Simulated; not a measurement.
# B2W (P6/mmm): surface slab, by script

A script is to give a surface slab; the system is B2W (P6/mmm).

Computed with the Python package of the program. Level of theory: DFT PBE, plane waves, PAW.

## (1) Starting point

The structure is hexagonal, space group P6/mmm (No. 191). The conventional cell has a = 3.020 Å, b = 3.020 Å, c = 3.050 Å, α = 90.00°, β = 90.00°, γ = 120.00°. B (site symmetry -6m2) is surrounded by 3 B at 1.74 Å and 6 W at 2.32 Å. W (site symmetry 6/mmm) is surrounded by 12 B at 2.32 Å.

The script reads b2w.cif:

```cif
data_B2W
_cell_length_a 3.020000
_cell_length_b 3.020000
_cell_length_c 3.050000
_cell_angle_alpha 90.00000
_cell_angle_beta 90.00000
_cell_angle_gamma 120.00000
_symmetry_space_group_name_H-M 'P 1'
_symmetry_Int_Tables_number 1
loop_
_symmetry_equiv_pos_as_xyz
'x, y, z'
loop_
_atom_site_label
_atom_site_type_symbol
_atom_site_fract_x
_atom_site_fract_y
_atom_site_fract_z
B1 B    0.333333    0.666667    0.500000
B2 B    0.666667    0.333333    0.500000
W3 W    0.000000    0.000000    0.000000
```

## (2) The script

Contents of b2w_slab.py:

```python
# -*- coding: utf-8 -*-
"""Slab calculation for B2W."""

import dft as az
from ase.build import surface
from ase.io import read
import numpy as np

atoms = read("b2w.cif")
# Miller indices count the vectors of the cell as typed
slab = surface(atoms, (0, 0, 1), 2, vacuum=6.0)
slab.pbc = (True, True, False)

print(slab.get_chemical_formula(), "area {:.3f} A^2, cell height {:.2f} A".format(np.linalg.norm(np.cross(slab.cell[0], slab.cell[1])), slab.cell[2, 2]))


def settings(structure):
    return (
        az.Crystal.from_ase(structure).calculation()
        .basis(41 * az.Ry)
        .occupations("fermi_dirac", width=0.15)
    )


base = settings(slab).kpoints(7, 7, 1).potential().forces()
done = base.run(threads=1)
rep = done.report

print(f"slab free energy {rep['free_energy_ev']:.4f} eV, Fermi level {rep['fermi_energy_ev']:.3f} eV")

# two faces, so half the excess energy for each
bulk = settings(atoms).kpoints(9, 9, 7).run(threads=1).report
excess = rep["free_energy_ev"] - bulk["free_energy_ev"] * len(slab) / len(atoms)
area = np.linalg.norm(np.cross(slab.cell[0], slab.cell[1]))
print(f"mean surface energy {excess / (2 * area) * 16.02177:.3f} J/m^2 ({1000 * excess / (2 * area):.1f} meV/A^2)")

print("z (A) and force along z (eV/A)")
for site, force in sorted(zip(done.lattice.sites, rep["forces_ev_ang"]), key=lambda pair: pair[0].position_ang[2]):
    print(f"{site.symbol:3s} {site.position_ang[2]:8.3f} {force[2]:9.4f}")
```

## (3) Running it

Run with:

```console
> python b2w_slab.py
```

The log of the run, shortened:

```text
B4W2 area 7.898 A^2, cell height 16.57 A
[...]
slab free energy -21391.7975 eV, Fermi level -5.403 eV
mean surface energy 1.445 J/m^2 (90.2 meV/A^2)
z (A) and force along z (eV/A)
W      6.000    0.7929
B      7.525   -1.3396
B      7.525   -1.3396
W      9.050   -0.3360
B     10.575    1.1112
B     10.575    1.1112
```

(Warnings from the package without file and line, shortened, repeats left out.)

Wall time 5.6 s (1 thread of AMD EPYC 9R45 (Zen 5), shared host); peak memory 0.62 GiB.

Lines on the test bed's own set-up are left out of the output.

A comment line of the script is reworded here; the code is as run.

## (4) The runs side by side

The 2 runs, in the order started:

```
run         system  space group     k mesh  energy from run 2 (meV/atom)  SCF cycles  CPU time (s)
  1  B2W (6 atoms)         P6mm  [7, 7, 1]                        237.49           7           4.5
  2  B2W (3 atoms)       P6/mmm  [9, 9, 7]                          0.00           6          0.41
```

Energies are free energies F = E - TS of the smeared occupations. 

## (5) Outcome

```
           quantity       value
mean surface energy  1.445 J/m²
      runs compared           2
```

What this shows: Miller indices refer to the cell that the script starts from. The surface energy is the mean of both faces of a thin slab, not converged with thickness, and the slab isn't relaxed, which would lower it. Both runs converged, in 6 to 7 cycles. For a metal this k-point mesh is coarse: on a finer one energies can move by several to tens of meV an atom and pressures by half a GPa or more, differences at one mesh by less. The zero of the levels is a convention of the potentials, so an absolute Fermi energy is no work function. The smearing is wide enough that free energy and stress hold a thermal part of the electrons. Spin-orbit coupling, which matters for elements this heavy, is left out. No functional is typed, so the default, PBE, holds. The slab is thin and cut from the structure as given; a cut can leave two unlike or polar faces, and the surface energy is then their mean. Miller indices refer to the vectors of the cell as typed, and the lattice isn't relaxed for this functional, so relaxation and surface energy can hold strain.
